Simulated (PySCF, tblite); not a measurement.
# C₃H₁₅NSi₄: geometry, infrared bands and NMR shifts

What infrared bands and NMR shifts should C₃H₁₅NSi₄ (`C[Si]1(N([SiH3])[SiH3])C[SiH2]C1`) show?

The runs use tblite 0.8.0 and PySCF 2.14.0, with density-fitted response routines of our own; the level of theory stands in each step. All values are computed, except where a source is named. Atoms count from 0, in the outputs and in this text.

## 1. Starting geometry

23 atoms, charge 0, multiplicity 1; geometry from: force field or distance geometry start.

Bonds of the start (Å): C0–Si1 1.84, Si1–N2 1.76, N2–Si3 1.81, N2–Si4 1.77, Si1–C5 1.88, C5–Si6 1.87, Si6–C7 1.87, C7–Si1 1.87, C0–H8 1.10, C0–H9 1.11, C0–H10 1.12, Si3–H11 1.47, Si3–H12 1.49, Si3–H13 1.47, Si4–H14 1.48, Si4–H15 1.47, Si4–H16 1.48, C5–H17 1.11, C5–H18 1.12, Si6–H19 1.46, Si6–H20 1.47, C7–H21 1.11, C7–H22 1.10.

## 2. Relaxing the molecule with GFN2-xTB

What the job is given:

```
{"job": {"kind": "relax", "xc": "GFN2-xTB", "basis": "xTB"}, "charge": 0, "multiplicity": 1}
C      0.277800     1.878500    -0.575200
Si     0.294400     0.208700     0.201600
N     -1.250300    -0.393500     0.798100
Si    -2.548800     0.830700     0.483800
Si    -1.770900    -1.938300     0.105100
C      1.708800     0.134100     1.444400
Si     2.807800    -0.142300    -0.047700
C      1.322700    -0.996800    -0.800100
H      1.235700     2.072500    -1.085300
H      0.073800     2.623200     0.227600
H     -0.560700     1.890300    -1.324700
H     -3.275100     0.425200    -0.725800
H     -3.522000     0.792000     1.616800
H     -1.963100     2.174000     0.319700
H     -2.888300    -2.420900     0.940600
H     -0.701900    -2.943100     0.100400
H     -2.298800    -1.712200    -1.256600
H      1.891100     1.076900     1.993300
H      1.706000    -0.776800     2.095200
H      3.978100    -0.980600     0.169500
H      3.026700     1.119500    -0.763800
H      1.207300    -0.850700    -1.892200
H      1.245100    -2.043500    -0.468800
```

Started as:

```bash
> OMP_NUM_THREADS=1 python probes_run.py task.json out
```

The driver reads the jobs from task.json and runs them one after another.

**Question.** This job is followed by: GFN2-xTB harmonic vibrations, gas phase; GIAO PBE0/pcSseg-1 NMR shielding, non-relativistic, gas phase. Predict these results of the whole session: strongest single infrared mode (GFN2-xTB); zero-point energy (GFN2-xTB); ¹³C shifts against TMS (PBE0/pcSseg-1, means over atoms taken as alike); ¹H shifts against TMS (PBE0/pcSseg-1, means over atoms taken as alike); ²⁹Si shifts against TMS (PBE0/pcSseg-1, means over atoms taken as alike); ¹⁵N shifts against NH3 (PBE0/pcSseg-1); surface potential, least and greatest.

As calculated:

| quantity | value |
| --- | --- |
| strongest single infrared mode (GFN2-xTB) | 2219 cm⁻¹, 533 km/mol |
| zero-point energy (GFN2-xTB) | 101.1 kcal/mol |
| ¹³C shifts against TMS (PBE0/pcSseg-1, means over atoms taken as alike) | 5.8, 3.2 ppm |
| ¹H shifts against TMS (PBE0/pcSseg-1, means over atoms taken as alike) | 4.83, 4.71, 4.63, 0.81, 0.73, 0.47 ppm |
| ²⁹Si shifts against TMS (PBE0/pcSseg-1, means over atoms taken as alike) | 15.4, -49.2, -52.0 ppm |
| ¹⁵N shifts against NH3 (PBE0/pcSseg-1) | 9.7 ppm |
| surface potential, least and greatest | -0.25 V and 1.13 V |

Relaxing lowered the energy by 1.283 eV in 166 steps; the close pair that moved most is N2–Si3, from 1.812 to 1.742 Å. The lowest mode is slightly imaginary (4i cm⁻¹), a soft motion within the noise of the Hessian, so the minimum is not strictly shown. Unscaled tight-binding wavenumbers are off by several per cent, some by more. Its intensities can rank the bands wrongly. At PBE0/pcSseg-1: Shielding is most anisotropic at Si3, Si4 (span 113 ppm, paramagnetic term -483 ppm).

Wall time with 23 atoms in the input: PBE0/pcSseg-1 NMR shielding in PySCF, 3.3 min, on one thread of Intel Xeon at 2.5 GHz. The hosts were shared, so the times are rough.
